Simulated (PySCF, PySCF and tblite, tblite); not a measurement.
# C4H6ClNO2: a path driven as rotation about a bond, and NMR exchange

How fast is rotation about a bond in C4H6ClNO2 (`CO/C(Cl)=C\C(N)=O`), and when do the exchanging lines merge?

Programs: PySCF 2.14.0 with density-fitted response routines of our own, and tblite 0.8.0. All values are computed, except where a source is named. Atoms count from 0 throughout.

### Step 1. The starting structure

14 atoms, charge 0, multiplicity 1; geometry from: force field or distance geometry start.

Bonds of the start (Å): C0–H10 1.09, C0–H8 1.09, C0–H9 1.09, C0–O1 1.44, C2–C4 1.35, C2–Cl3 1.74, C4–C5 1.49, C4–H11 1.09, C5–N6 1.35, C5–O7 1.22, N6–H12 1.02, N6–H13 1.01, O1–C2 1.37.

### Step 2. GFN2-xTB relaxation, start minimum

Job settings and geometry (Å):

```
{"job": {"xc": "GFN2-xTB", "basis": "xTB", "kind": "relax"}, "charge": 0, "multiplicity": 1}
C      1.914400    -1.109400     0.417900
O      0.562700    -0.615400     0.467100
C      0.463300     0.754700     0.426600
Cl     1.655400     1.800700     1.139300
C     -0.606900     1.353100    -0.134500
C     -1.768100     0.708300    -0.799400
N     -1.854500    -0.636600    -0.737900
O     -2.607400     1.389100    -1.359700
H      2.457900    -0.672500    -0.422200
H      1.856400    -2.190100     0.270200
H      2.425800    -0.927000     1.361300
H     -0.676600     2.435800    -0.161200
H     -1.174200    -1.202100    -0.237200
H     -2.648800    -1.089000    -1.164500
```

On the command line:

```sh
> OMP_NUM_THREADS=1 python ens_run.py task.json out
```

This one command runs the whole study; its stages follow in the order run.

Log:

```text
step      E/eV     max force
  0    -740.30726    1.752
  1    -740.36394    0.775
  2    -740.38575    0.446
  3    -740.39565    0.287
  4    -740.40592    0.259
  5    -740.41169    0.319
  6    -740.41656    0.235
  7    -740.41916    0.104
  8    -740.42016    0.069
  9    -740.42074    0.065
 10    -740.42123    0.068
 11    -740.42188    0.071
 12    -740.42275    0.093
 13    -740.42378    0.124
 14    -740.42496    0.154
 15    -740.42634    0.145
 16    -740.42786    0.101
 17    -740.42923    0.103
 18    -740.43022    0.072
 19    -740.43090    0.068
 20    -740.43151    0.064
 21    -740.43213    0.066
 22    -740.43275    0.064
 23    -740.43331    0.074
 24    -740.43378    0.061
 25    -740.43414    0.047
 26    -740.43448    0.049
 27    -740.43485    0.057
 28    -740.43524    0.056
 29    -740.43553    0.035
 30    -740.43570    0.033
 31    -740.43584    0.030
 32    -740.43601    0.032
 33    -740.43619    0.036
 34    -740.43634    0.030
 35    -740.43648    0.034
 36    -740.43665    0.038
 37    -740.43691    0.046
 38    -740.43720    0.047
 39    -740.43748    0.050
 40    -740.43774    0.052
 41    -740.43807    0.052
 42    -740.43847    0.056
 43    -740.43881    0.044
 44    -740.43900    0.025
 45    -740.43908    0.026
 46    -740.43916    0.027
 47    -740.43927    0.034
 48    -740.43944    0.043
 49    -740.43967    0.043
 50    -740.43997    0.051
 51    -740.44037    0.054
 52    -740.44080    0.049
 53    -740.44113    0.045
 54    -740.44144    0.045
 55    -740.44176    0.048
 56    -740.44218    0.062
 57    -740.44251    0.068
 58    -740.44296    0.060
 59    -740.44328    0.066
 60    -740.44369    0.049
 61    -740.44412    0.056
 62    -740.44451    0.041
 63    -740.44486    0.043
 64    -740.44504    0.036
 65    -740.44532    0.041
 66    -740.44556    0.048
 67    -740.44572    0.032
 68    -740.44583    0.022
 69    -740.44590    0.019
 70    -740.44597    0.018
 71    -740.44604    0.016
 72    -740.44609    0.017
 73    -740.44613    0.018
 74    -740.44619    0.022
 75    -740.44627    0.028
 76    -740.44636    0.028
 77    -740.44643    0.037
 78    -740.44649    0.022
 79    -740.44656    0.025
 80    -740.44662    0.019
 81    -740.44667    0.016
 82    -740.44671    0.015
 83    -740.44673    0.012
 84    -740.44676    0.012
 85    -740.44679    0.012
 86    -740.44682    0.013
 87    -740.44684    0.013
 88    -740.44686    0.014
 89    -740.44689    0.014
 90    -740.44693    0.015
 91    -740.44696    0.013
 92    -740.44698    0.013
 93    -740.44700    0.012
 94    -740.44701    0.011
 95    -740.44703    0.012
 96    -740.44705    0.011
 97    -740.44707    0.012
 98    -740.44709    0.010
 99    -740.44711    0.013
100    -740.44713    0.020
101    -740.44717    0.025
102    -740.44721    0.023
103    -740.44726    0.019
104    -740.44729    0.018
105    -740.44731    0.015
106    -740.44732    0.010
107    -740.44734    0.011
108    -740.44736    0.010
109    -740.44737    0.010
110    -740.44738    0.009
111    -740.44740    0.011
112    -740.44743    0.015
113    -740.44745    0.014
114    -740.44748    0.014
115    -740.44750    0.017
116    -740.44753    0.016
117    -740.44756    0.013
118    -740.44757    0.009
119    -740.44758    0.006
120    -740.44759    0.006
121    -740.44759    0.003
```

The energy fell by 0.140 eV, and the atoms moved 0.28 Å (root mean square).

### Step 3. Relaxed scan, rotation

Job settings and geometry (Å):

```
{"job": {"xc": "GFN2-xTB", "basis": "xTB", "coordinate": [["t", [4, 5, 6, 12], 0.25], ["t", [4, 5, 6, 13], 0.25], ["t", [7, 5, 6, 12], 0.25], ["t", [7, 5, 6, 13], 0.25]], "kind": "drive"}, "charge": 0, "multiplicity": 1}
C      1.958317    -1.116605     0.536360
O      0.712822    -0.576283     0.134474
C      0.498586     0.745648     0.193164
Cl     1.811308     1.727118     0.775872
C     -0.642513     1.343013    -0.163095
C     -1.884353     0.726674    -0.682363
N     -1.887358    -0.618925    -0.823436
O     -2.849065     1.408091    -0.965069
H      2.773916    -0.728312    -0.077576
H      1.866853    -2.191308     0.390817
H      2.161534    -0.901692     1.587781
H     -0.708308     2.415510    -0.075681
H     -1.089143    -1.179371    -0.590189
H     -2.723273    -1.054031    -1.175285
```

Log:

```text
point  coordinate     E/eV
  0     14.200     -740.40758
  1     28.700     -740.29688
  2     43.500     -740.14237
  3     58.700     -739.97950
  4     74.100     -739.84689
  5     89.900     -739.79882
  6    105.700     -739.84569
  7    121.300     -739.98132
  8    136.400     -740.14469
  9    151.200     -740.29623
 10    165.700     -740.40304
 11    180.000     -740.44275
```

The highest point is number 5, 14.0 kcal/mol above the first.

### Step 4. Nudged elastic band, leg 1

Changed since step 3:

```diff
@@ -1,2 +1,2 @@
-{"job": {"xc": "GFN2-xTB", "basis": "xTB", "coordinate": [["t", [4, 5, 6, 12], 0.25], ["t", [4, 5, 6, 13], 0.25], ["t", [7, 5, 6, 12], 0.25], ["t", [7, 5, 6, 13], 0.25]], "kind": "drive"}, "charge": 0, "multiplicity": 1}
+{"job": {"xc": "GFN2-xTB", "basis": "xTB", "kind": "neb"}, "charge": 0, "multiplicity": 1}
 C      1.958317    -1.116605     0.536360
```

Log:

```text
image   E - E0 / eV
  0       0.0000
  1       0.2321
  2       0.6494
  3       0.5434
  4       0.2191
  5       0.0171
  6       0.0000
```

The highest point is number 2, 15.0 kcal/mol above the first.

### Step 5. Saddle search, leg 1

Job settings and geometry (Å):

```
{"job": {"xc": "GFN2-xTB", "basis": "xTB", "kind": "saddle"}, "charge": 0, "multiplicity": 1}
C      1.995247    -1.087736     0.581028
O      0.743601    -0.538169     0.221051
C      0.544937     0.761883     0.229981
Cl     1.882454     1.774425     0.690140
C     -0.622612     1.357102    -0.076817
C     -1.843374     0.676376    -0.485818
N     -1.696558    -0.729438    -0.720518
O     -2.893213     1.260883    -0.627372
H      2.787104    -0.745576    -0.089872
H      1.871616    -2.164697     0.488079
H      2.259600    -0.832238     1.610466
H     -0.698429     2.430477    -0.008168
H     -2.355359    -1.234939    -0.133933
H     -1.975014    -0.928354    -1.678246
```

Log:

```text
step      E/eV     max force
  0    -739.79814   0.0163
  1    -739.80036   0.2014
  2    -739.79959   0.0586
  3    -739.79879   0.0125
  4    -739.79947   0.0217
  5    -739.80003   0.0303
  6    -739.80049   0.0222
  7    -739.80095   0.0428
  8    -739.80128   0.0449
  9    -739.80143   0.0193
 10    -739.80146   0.0215
 11    -739.80146   0.0000
lowest wavenumbers (cm-1): -451.9 46.8 77.5 140.3 152.0 182.4
```

Point group Cs; 1 imaginary mode, 452i cm⁻¹, carried by H12, H13. Steps downhill from it reached both ends.

### Step 6. Saddle search, other pyramid

Job settings and geometry (Å):

```
{"job": {"xc": "GFN2-xTB", "basis": "xTB", "kind": "saddle"}, "charge": 0, "multiplicity": 1}
C      2.015188    -1.083402     0.547772
O      0.758586    -0.541211     0.192483
C      0.538438     0.753770     0.252749
Cl     1.850383     1.765417     0.784570
C     -0.625387     1.350050    -0.066581
C     -1.833575     0.682621    -0.529328
N     -1.731858    -0.742065    -0.641446
O     -2.844524     1.291484    -0.797429
H      2.810502    -0.696731    -0.094580
H      1.914641    -2.157283     0.405209
H      2.259516    -0.868954     1.591310
H     -0.702770     2.422320     0.017553
H     -0.962799    -0.964928    -1.268536
H     -1.463114    -1.121193     0.263208
```

Log:

```text
step      E/eV     max force
  0    -739.70098   0.8208
  1    -739.74804   0.0947
  2    -739.74970   0.0171
  3    -739.74978   0.0030
lowest wavenumbers (cm-1): -392.0 52.1 95.4 149.6 153.8 189.1
```

Point group Cs; 1 imaginary mode, 392i cm⁻¹, carried by H12, H13. Steps downhill from it reached both ends.

### Step 7. Shieldings, start: PBE0/pcSseg-1

Job settings and geometry (Å):

```
{"job": {"kind": "nmr", "xc": "PBE0", "basis": "pcSseg-1", "pop": false}, "charge": 0, "multiplicity": 1}
C      1.958317    -1.116605     0.536360
O      0.712822    -0.576283     0.134474
C      0.498586     0.745648     0.193164
Cl     1.811308     1.727118     0.775872
C     -0.642513     1.343013    -0.163095
C     -1.884353     0.726674    -0.682363
N     -1.887358    -0.618925    -0.823436
O     -2.849065     1.408091    -0.965069
H      2.773916    -0.728312    -0.077576
H      1.866853    -2.191308     0.390817
H      2.161534    -0.901692     1.587781
H     -0.708308     2.415510    -0.075681
H     -1.089143    -1.179371    -0.590189
H     -2.723273    -1.054031    -1.175285
```

Log:

```text
coarse grid: 12928 points
cycle   1  E = -820.5527915167  dE =  1.465e+00  |g| = 9.721e-01  |ddm| = 3.489e+00
cycle   2  E = -819.4016754985  dE =  1.151e+00  |g| = 2.459e+00  |ddm| = 5.341e+00
cycle   3  E = -820.7195600935  dE = -1.318e+00  |g| = 3.390e-01  |ddm| = 4.889e+00
cycle   4  E = -820.7373557493  dE = -1.780e-02  |g| = 2.029e-01  |ddm| = 4.865e-01
cycle   5  E = -820.7444846285  dE = -7.129e-03  |g| = 5.344e-02  |ddm| = 1.672e-01
cycle   6  E = -820.7450563146  dE = -5.717e-04  |g| = 1.622e-02  |ddm| = 5.989e-02
cycle   7  E = -820.7451063777  dE = -5.006e-05  |g| = 7.285e-03  |ddm| = 1.962e-02
cycle   8  E = -820.7451165894  dE = -1.021e-05  |g| = 2.036e-03  |ddm| = 7.180e-03
cycle   9  E = -820.7451175366  dE = -9.473e-07  |g| = 7.153e-04  |ddm| = 2.995e-03
final grid: 122224 points
cycle  10  E = -820.8092856887  dE = -1.850e-05  |g| = 1.464e-02  |ddm| = 2.884e-02
cycle  11  E = -820.8091963381  dE =  8.935e-05  |g| = 2.638e-02  |ddm| = 3.170e-02
cycle  12  E = -820.8093229846  dE = -1.266e-04  |g| = 2.896e-03  |ddm| = 2.336e-02
cycle  13  E = -820.8093244949  dE = -1.510e-06  |g| = 6.475e-04  |ddm| = 2.748e-03
cycle  14  E = -820.8093245588  dE = -6.390e-08  |g| = 1.977e-04  |ddm| = 5.905e-04
cycle  15  E = -820.8093245666  dE = -7.802e-09  |g| = 6.493e-05  |ddm| = 2.335e-04
cycle  16  E = -820.8093245675  dE = -9.095e-10  |g| = 2.517e-05  |ddm| = 7.504e-05
converged SCF energy = -820.8093245675

GIAO shielding tensors (ppm)
atom      isotropic    diamagn.    paramagn.     s11        s22        s33       span
  0 C      128.270     242.756    -114.486    102.823    104.596    177.392     74.569
  1 O      211.537     401.768    -190.230    104.715    256.356    273.541    168.826
  2 C       24.807     252.772    -227.965    -60.114     67.183     67.353    127.467
  3 Cl     694.873    1146.817    -451.944    553.356    561.546    969.718    416.362
  4 C       78.476     251.806    -173.330      7.738    108.878    118.813    111.075
  5 C       23.825     241.426    -217.600    -66.335     40.137     97.675    164.010
  6 N      153.984     325.378    -171.395     63.314    158.844    239.793    176.479
  7 O      -88.616     396.812    -485.428   -362.978   -192.215    289.343    652.321
  8 H       27.692      28.037      -0.345     23.625     25.890     33.561      9.937
  9 H       27.750      28.307      -0.557     23.697     26.028     33.524      9.827
 10 H       27.694      28.126      -0.432     23.630     25.885     33.568      9.937
 11 H       26.365      30.769      -4.404     22.076     25.411     31.607      9.531
 12 H       25.643      35.372      -9.729     18.072     27.045     31.812     13.740
 13 H       27.173      30.228      -3.054     23.090     23.242     35.188     12.097
```

Run time: 19 s. Hardware: 1 thread of Arm Neoverse V1, shared host; peak memory 0.94 GiB.

In short: HOMO -7.16 eV, LUMO -0.79 eV; dipole 6.01 D.

(Part 1 of 2 ends here.)
